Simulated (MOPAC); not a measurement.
**C2H6BSSi− (SMILES [BH3-]S[SiH2]C#C) at 6 levels**

We compute a comparison of 6 runs (AM1, MNDO, PM3, PM6, PM6-D3H4, PM7) of C2H6BSSi−. 

Program for the calculation: MOPAC 23.2.5.

5 further runs of the same task are left out: 4 that didn't finish, 1 set aside as unsound or not needed.

## 1. The system as given

C2H6BSSi−: 11 atoms, total charge -1, spin state singlet. As SMILES, `[BH3-]S[SiH2]C#C`. Geometry: relaxed at GFN2-xTB. This is one conformer, not always the lowest.

Bond lengths: B1–S2 1.980 Å, S2–Si3 2.080 Å, Si3–C4 1.865 Å, C4–C5 1.202 Å, B1–H6 1.205 Å, B1–H7 1.199 Å, B1–H8 1.204 Å, Si3–H9 1.473 Å, Si3–H10 1.471 Å, C5–H11 1.054 Å. Some angles: B1–S2–Si3 100.6°, S2–Si3–C4 115.7°, Si3–C4–C5 175.0°, S2–B1–H6 106.7°, S2–B1–H7 105.4°, S2–B1–H8 106.9°, S2–Si3–H9 115.9°, S2–Si3–H10 107.3°, C4–Si3–H9 104.0°, C4–Si3–H10 105.0°.

## 2. Energy and forces at AM1 (run 1)

mol.mop reads:

```
AM1 1SCF BONDS GRADIENTS DISP CHARGE=-1 SINGLET THREADS=1 AUX(PRECISION=6)
C2H6BSSi charge -1

B -1.549780 1 -0.077080 1 1.394310 1
S 0.216110 1 0.777160 1 1.661190 1
Si 1.331780 1 -0.185210 1 0.192320 1
C 0.870640 1 0.221870 1 -1.568700 1
C 0.486820 1 0.530070 1 -2.665630 1
H -1.404520 1 -1.251420 1 1.623170 1
H -2.283890 1 0.455620 1 2.179230 1
H -1.868690 1 0.129010 1 0.251400 1
H 1.313840 1 -1.657220 1 0.232810 1
H 2.724480 1 0.266500 1 0.334190 1
H 0.163180 1 0.790700 1 -3.634290 1
```

On the command line:

```console
$ mopac mol.mop
```

mol.out:

```text
MOPAC v23.2.5
AM1 CALCULATION RESULTS
[...]
           Empirical Formula: C2 H6 B S Si  =    11 atoms
      MOLECULAR POINT GROUP   :   C1
[...]
     SCF FIELD WAS ACHIEVED
[...]
                              SUM =          3.32982 KCAL/MOL = FINAL HEAT OF FORMATION
          TOTAL ENERGY            =       -686.15820 EV
          ELECTRONIC ENERGY       =      -2228.44927 EV
          CORE-CORE REPULSION     =       1542.29107 EV
          COSMO AREA              =        150.79 SQUARE ANGSTROMS
          COSMO VOLUME            =        146.06 CUBIC ANGSTROMS
          GRADIENT NORM           =         91.66865          =       27.63914 PER ATOM
          IONIZATION POTENTIAL    =          4.049566 EV
          HOMO LUMO ENERGIES (EV) =         -4.050  3.846
          NO. OF FILLED LEVELS    =         14
          MOLECULAR WEIGHT        =        101.0249         POINT GROUP:  C1
[...]
 DIPOLE           X         Y         Z       TOTAL
 POINT-CHG.     5.048    -0.319    -3.366     6.076
 HYBRID        -0.207    -0.098    -1.632     1.648
 SUM            4.841    -0.417    -4.998     6.970
[...]
 * JOB ENDED NORMALLY *
[...]
```

Wall time 0.04 s (1 thread of Arm Neoverse N1, shared host).

## 3. Energy and forces at MNDO (run 2)

job.mop reads:

```
DISP BONDS GRADIENTS 1SCF CHARGE=-1 MNDO AUX(PRECISION=6) T=10M THREADS=1
gradient of C2H6BSSi

B -1.549780 1 -0.077080 1 1.394310 1
S 0.216110 1 0.777160 1 1.661190 1
Si 1.331780 1 -0.185210 1 0.192320 1
C 0.870640 1 0.221870 1 -1.568700 1
C 0.486820 1 0.530070 1 -2.665630 1
H -1.404520 1 -1.251420 1 1.623170 1
H -2.283890 1 0.455620 1 2.179230 1
H -1.868690 1 0.129010 1 0.251400 1
H 1.313840 1 -1.657220 1 0.232810 1
H 2.724480 1 0.266500 1 0.334190 1
H 0.163180 1 0.790700 1 -3.634290 1
```

On the command line:

```console
$ mopac job.mop
```

job.out:

```text
MOPAC v23.2.5
MNDO CALCULATION RESULTS
[...]
           Empirical Formula: C2 H6 B S Si  =    11 atoms
      MOLECULAR POINT GROUP   :   C1
[...]
     SCF FIELD WAS ACHIEVED
[...]
                              SUM =        -13.99899 KCAL/MOL = FINAL HEAT OF FORMATION
          TOTAL ENERGY            =       -728.05493 EV
          ELECTRONIC ENERGY       =      -2279.27859 EV
          CORE-CORE REPULSION     =       1551.22366 EV
          COSMO AREA              =        150.79 SQUARE ANGSTROMS
          COSMO VOLUME            =        146.06 CUBIC ANGSTROMS
          GRADIENT NORM           =        126.36501          =       38.10048 PER ATOM
          IONIZATION POTENTIAL    =          4.250807 EV
          HOMO LUMO ENERGIES (EV) =         -4.251  5.099
          NO. OF FILLED LEVELS    =         14
          MOLECULAR WEIGHT        =        101.0249         POINT GROUP:  C1
[...]
 DIPOLE           X         Y         Z       TOTAL
 POINT-CHG.     6.148     0.515    -3.567     7.126
 HYBRID        -0.360    -0.648    -2.057     2.187
 SUM            5.788    -0.132    -5.624     8.071
[...]
 * JOB ENDED NORMALLY *
[...]
```

Wall time 0.04 s (1 thread of Arm Neoverse N1, shared host).

Runs 3 to 5 aren't shown in full; the table further down has their settings and results.

## 4. Energy and gradient at PM7 (run 6)

input.mop reads:

```
PM7 CHARGE=-1 GRADIENTS DISP 1SCF BONDS AUX(PRECISION=6) T=10M THREADS=1
C2H6BSSi

B     -1.549780 +1    -0.077080 +1     1.394310 +1
S      0.216110 +1     0.777160 +1     1.661190 +1
Si     1.331780 +1    -0.185210 +1     0.192320 +1
C      0.870640 +1     0.221870 +1    -1.568700 +1
C      0.486820 +1     0.530070 +1    -2.665630 +1
H     -1.404520 +1    -1.251420 +1     1.623170 +1
H     -2.283890 +1     0.455620 +1     2.179230 +1
H     -1.868690 +1     0.129010 +1     0.251400 +1
H      1.313840 +1    -1.657220 +1     0.232810 +1
H      2.724480 +1     0.266500 +1     0.334190 +1
H      0.163180 +1     0.790700 +1    -3.634290 +1
```

On the command line:

```console
$ mopac input.mop
```

input.out:

```text
MOPAC v23.2.5
PM7 CALCULATION RESULTS
[...]
           Empirical Formula: C2 H6 B S Si  =    11 atoms
      MOLECULAR POINT GROUP   :   C1
[...]
     SCF FIELD WAS ACHIEVED
[...]
     *    WARNING - An energy term is incorrect or missing!
     *    FINAL HEAT OF FORMATION     =    -27.67780 KCAL/MOL
     *    SUM OF CONTRIBUTIONS TO HoF =    -39.67780 KCAL/MOL
     *                     DIFFERENCE =     12.00000 KCAL/MOL
          TOTAL ENERGY            =       -663.31787 EV
          ELECTRONIC ENERGY       =      -2169.02971 EV
          CORE-CORE REPULSION     =       1505.71184 EV
          COSMO AREA              =        150.79 SQUARE ANGSTROMS
          COSMO VOLUME            =        146.06 CUBIC ANGSTROMS
          GRADIENT NORM           =        106.31907          =       32.05640 PER ATOM
          IONIZATION POTENTIAL    =          4.392753 EV
          HOMO LUMO ENERGIES (EV) =         -4.393  4.036
          NO. OF FILLED LEVELS    =         14
          MOLECULAR WEIGHT        =        101.0249         POINT GROUP:  C1
[...]
 DIPOLE           X         Y         Z       TOTAL
 POINT-CHG.     6.058    -0.934    -3.938     7.286
 HYBRID        -0.870     0.573    -0.600     1.202
 SUM            5.188    -0.361    -4.537     6.902
[...]
 * JOB ENDED NORMALLY *
[...]
```

Wall time 0.04 s (1 thread of Arm Neoverse N1, shared host).

## 5. The series

| run | level | heat of formation (kcal/mol) | HOMO energy (eV) | LUMO energy (eV) | HOMO–LUMO gap (eV) | wall time |
| --- | --- | --- | --- | --- | --- | --- |
| 1 | AM1 | 3.33 | -4.05 | 3.85 | 7.90 | 0.04 s |
| 2 | MNDO | -14.00 | -4.25 | 5.10 | 9.35 | 0.04 s |
| 3 | PM3 | -8.94 | -3.78 | 3.25 | 7.03 | 0.04 s |
| 4 | PM6 | -19.76 | -4.28 | 3.60 | 7.88 | 0.04 s |
| 5 | PM6-D3H4 | -18.30 | -4.28 | 3.60 | 7.88 | 0.06 s |
| 6 | PM7 | -27.68 | -4.39 | 4.04 | 8.43 | 0.04 s |

## 6. What came out

| quantity | value |
| --- | --- |
| run 6: total energy | -24.37648 Eh |
| run 6: HOMO energy | -4.39 eV |
| run 6: LUMO energy | 4.04 eV |
| run 6: HOMO–LUMO gap | 8.43 eV |
| run 6: dispersion energy | -3.44 kJ/mol |
| run 6: heat of formation at this unrelaxed shape | -27.7 kcal/mol |
| run 6: largest force on an atom | 3.022 eV/Å |

**Reading.** The HOMO–LUMO gap runs from 7.03 eV (PM3) to 9.35 eV (MNDO). The empty levels of an anion lie above zero and hang on the basis. Force-field and semi-empirical energies have zeros of their own, so their totals don't compare. All runs together took 0.26 s, the longest 0.06 s.
